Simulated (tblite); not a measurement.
# C2H6BFGe (SMILES C[CH]1[GeH2][B]1F): IPEA1-xTB

What is the energy difference between two shapes of C2H6BFGe at IPEA1-xTB? 

The calculation is run with tblite 0.8.0.

11 further runs of the same task are left out: 4 that didn't finish, 7 set aside as unsound or not needed.

## 1. Starting point

C2H6BFGe: 11 atoms, total charge 0, spin state singlet. As SMILES, `C[CH]1[GeH2][B]1F`. Geometry: a rough force-field guess.

Bond lengths: C1–C2 1.516 Å, C2–Ge3 1.836 Å, C2–B4 1.580 Å, Ge3–B4 2.076 Å, B4–F5 1.469 Å, C1–H6 1.096 Å, C1–H7 1.073 Å, C1–H8 1.148 Å, C2–H9 1.157 Å, Ge3–H10 1.584 Å, Ge3–H11 1.527 Å. Some angles: C1–C2–Ge3 111.4°, C1–C2–B4 117.8°, Ge3–C2–B4 74.5°, C2–Ge3–B4 47.1°, C2–B4–Ge3 58.4°, C2–B4–F5 147.1°, Ge3–B4–F5 153.8°, C1–C2–H9 116.4°, Ge3–C2–H9 115.9°, B4–C2–H9 114.1°.

## 2. Energy and forces at IPEA1-xTB

File molecule.sdf:

```

     RDKit          3D

 11 11  0  0  0  0  0  0  0  0999 V2000
   -1.1304   -0.6554    0.6028 C   0  0  0  0  0  0  0  0  0  0  0  0
   -0.0275    0.3776    0.4837 C   0  0  1  0  0  0  0  0  0  0  0  0
    1.4865   -0.3422   -0.2640 Ge  0  0  0  0  0  4  0  0  0  0  0  0
    0.1491    1.1113   -0.9041 B   0  0  0  0  0  0  0  0  0  0  0  0
   -0.4286    2.0255   -1.8983 F   0  0  0  0  0  0  0  0  0  0  0  0
   -1.2802   -1.2221   -0.3235 H   0  0  0  0  0  0  0  0  0  0  0  0
   -0.9832   -1.2750    1.4663 H   0  0  0  0  0  0  0  0  0  0  0  0
   -2.0892   -0.0392    0.7438 H   0  0  0  0  0  0  0  0  0  0  0  0
    0.1392    1.0599    1.4029 H   0  0  0  0  0  0  0  0  0  0  0  0
    2.8522    0.4380   -0.0780 H   0  0  0  0  0  0  0  0  0  0  0  0
    1.3775   -1.5355   -1.2111 H   0  0  0  0  0  0  0  0  0  0  0  0
  2  1  1  0
  3  2  1  0
  4  3  1  0
  4  2  1  0
  5  4  1  0
  6  1  1  0
  7  1  1  0
  8  1  1  0
  2  9  1  1
 10  3  1  0
 11  3  1  0
M  END
$$$$
```

File job.py:

```python
import json
import numpy as np
from ase.io import read
from tblite.ase import TBLite
from ase.units import kcal, mol as mol_
from ase.units import Debye

atoms = read("molecule.sdf")
start = atoms.get_positions()

atoms.calc = TBLite(method="IPEA1-xTB", max_iterations=80, guess="sad")
print(f"E: {atoms.get_potential_energy() / (kcal / mol_):.6f} kcal/mol")
print(f"Dipole: {np.linalg.norm(atoms.get_dipole_moment()) / Debye:.4f} D")
print("Charges:", np.round(atoms.get_charges(), 4))
print("Forces (eV/angstrom):")
for a, F in zip(atoms, atoms.get_forces()):
    print(f"{a.symbol:<2} {F[0]:11.6f} {F[1]:11.6f} {F[2]:11.6f}")
json.dump(dict(energy=atoms.get_potential_energy(), forces=atoms.get_forces().tolist(), dipole=atoms.get_dipole_moment().tolist(), charges=atoms.get_charges().tolist(),
               symbols=atoms.get_chemical_symbols(), start=start.tolist(), final=atoms.positions.tolist()), open("results.json", "w"))
```

Run with:

```bash
python job.py
```

The log of the run:

```text
------------------------------------------------------------
  cycle        total energy    energy error   density error
------------------------------------------------------------
      1     -17.17197121062  -1.7359756E+01   5.1055789E-01
      2     -17.25456802328  -8.2596813E-02   3.0431323E-01
      3     -17.20518968935   4.9378334E-02   1.7105683E-01
      4     -17.29272011700  -8.7530428E-02   4.3597436E-02
      5     -17.30489157528  -1.2171458E-02   1.1173031E-02
      6     -17.30562354468  -7.3196940E-04   4.2455760E-03
      7     -17.30565124296  -2.7698285E-05   2.5901824E-03
      8     -17.30566335459  -1.2111625E-05   1.0992333E-03
      9     -17.30566554080  -2.1862090E-06   2.3767434E-04
     10     -17.30566573826  -1.9745814E-07   2.8652633E-05
     11     -17.30566573998  -1.7207178E-09   5.5480919E-06
------------------------------------------------------------

 total:                                   0.010 sec
E: -10859.469204 kcal/mol
Dipole: 4.5007 D
Charges: [-0.0225  0.023  -0.4532  0.1207 -0.1533  0.0718  0.0781  0.0442  0.1114
  0.0824  0.0975]
Forces (eV/angstrom):
C    -2.931545    2.391077    0.075914
C    -4.180564    3.802783    3.304015
Ge    5.382478   -0.653440   -2.998127
B     0.054787    1.654955   -3.863433
F     1.352310   -2.876347    3.813748
H     0.237580   -0.237536    0.144881
H     0.072972   -0.808628    0.551657
H     1.246722   -1.446796   -0.079939
H    -0.462165   -1.348849   -1.108775
H    -1.267541   -1.297805   -0.460879
H     0.494966    0.820587    0.620938
```

Wall time 0.72 s (1 thread of Intel Xeon Platinum 8259CL at 2.50GHz (Skylake/Cascade Lake), shared host).

## 3. The distorted shape

File start.sdf:

```

     RDKit          3D

 11 11  0  0  0  0  0  0  0  0999 V2000
   -1.1555   -0.6990    0.5255 C   0  0  0  0  0  0  0  0  0  0  0  0
   -0.1248    0.4252    0.3190 C   0  0  1  0  0  0  0  0  0  0  0  0
    1.5112   -0.4697   -0.2547 Ge  0  0  0  0  0  4  0  0  0  0  0  0
   -0.0024    1.1165   -0.8403 B   0  0  0  0  0  0  0  0  0  0  0  0
   -0.5144    2.2209   -1.8462 F   0  0  0  0  0  0  0  0  0  0  0  0
   -1.2645   -1.2789   -0.3141 H   0  0  0  0  0  0  0  0  0  0  0  0
   -0.9870   -1.3699    1.4839 H   0  0  0  0  0  0  0  0  0  0  0  0
   -2.1204   -0.0703    0.8360 H   0  0  0  0  0  0  0  0  0  0  0  0
    0.1176    0.9267    1.3728 H   0  0  0  0  0  0  0  0  0  0  0  0
    2.9341    0.4245   -0.0064 H   0  0  0  0  0  0  0  0  0  0  0  0
    1.2830   -1.4952   -1.2346 H   0  0  0  0  0  0  0  0  0  0  0  0
  2  1  1  0
  3  2  1  0
  4  3  1  0
  4  2  1  0
  5  4  1  0
  6  1  1  0
  7  1  1  0
  8  1  1  0
  2  9  1  1
 10  3  1  0
 11  3  1  0
M  END
$$$$
```

File script.py:

```python
import json
import numpy as np
from ase.io import read
from tblite.ase import TBLite
from ase.units import kJ, mol as mol_
from ase.units import Debye

system = read("start.sdf")
start = system.get_positions()

system.calc = TBLite(method="IPEA1-xTB", max_iterations=80, guess="sad")
print(f"Potential energy: {system.get_potential_energy() / (kJ / mol_):.6f} kJ/mol")
print(f"Dipole: {np.linalg.norm(system.get_dipole_moment()) / Debye:.4f} D")
for a, q in zip(system, system.get_charges()):
    print(f"{a.symbol}{a.index + 1} {q:+.4f}")
print("Forces (eV/angstrom):")
for a, F in zip(system, system.get_forces()):
    print(f"{a.symbol:<2} {F[0]:11.6f} {F[1]:11.6f} {F[2]:11.6f}")
json.dump(dict(energy=system.get_potential_energy(), forces=system.get_forces().tolist(), dipole=system.get_dipole_moment().tolist(), charges=system.get_charges().tolist(),
               symbols=system.get_chemical_symbols(), start=start.tolist(), final=system.positions.tolist()), open("results.json", "w"))
```

Run with:

```bash
python script.py
```

The log of the run:

```text
------------------------------------------------------------
  cycle        total energy    energy error   density error
------------------------------------------------------------
      1     -17.03543208185  -1.7253768E+01   5.0562639E-01
      2     -17.11676229407  -8.1330212E-02   3.1468887E-01
      3     -17.09578692260   2.0975371E-02   1.9387011E-01
      4     -17.20307759969  -1.0729068E-01   4.7648991E-02
      5     -17.21620266163  -1.3125062E-02   1.3076009E-02
      6     -17.21722793471  -1.0252731E-03   3.8208489E-03
      7     -17.21723751590  -9.5811959E-06   2.2290950E-03
      8     -17.21724768427  -1.0168366E-05   9.6814174E-04
      9     -17.21724904550  -1.3612270E-06   2.0249156E-04
     10     -17.21724915537  -1.0987009E-07   1.7139769E-05
------------------------------------------------------------

 total:                                   0.010 sec
Potential energy: -45203.881438 kJ/mol
Dipole: 4.7369 D
C1 -0.0107
C2 +0.0361
Ge3 -0.5110
B4 +0.1482
F5 -0.1972
H6 +0.0835
H7 +0.0808
H8 +0.0532
H9 +0.1363
H10 +0.0803
H11 +0.1006
Forces (eV/angstrom):
C    -2.636299    2.954797    6.186896
C    -2.545693   -2.985880   11.579095
Ge    3.178212    2.507871    1.477794
B     1.624769    7.295745  -11.924235
F     1.863963   -4.531104    4.373824
H    -0.745545   -1.814268   -2.520666
H     0.252748    1.528680   -2.342078
H     1.946080   -2.244416   -1.307611
H    -0.807634   -0.685603   -2.280936
H    -2.421712   -1.481562   -1.388003
H     0.291109   -0.544261   -1.854080
```

It took 0.72 s on 1 thread of Intel Xeon Platinum 8259CL at 2.50GHz (Skylake/Cascade Lake), shared host.

## 4. Summary of results

Level: IPEA1-xTB.

| quantity | value |
| --- | --- |
| first shape: total energy | -17.30567 Eh |
| first shape: dipole moment | 4.50 D |
| first shape: largest force on an atom | 6.546 eV/Å |
| distorted shape: total energy | -17.21725 Eh |
| distorted shape: dipole moment | 4.74 D |
| distorted shape: largest force on an atom | 14.073 eV/Å |
| energy change with the atoms displaced | 2.406 eV |

What this shows: With the atoms displaced the energy rises by 2.41 eV (55 kcal/mol). The first shape isn't relaxed at this level, so the change isn't measured from a minimum. Mulliken charges (first shape) run from -0.45 on Ge3 to +0.12 on B4.
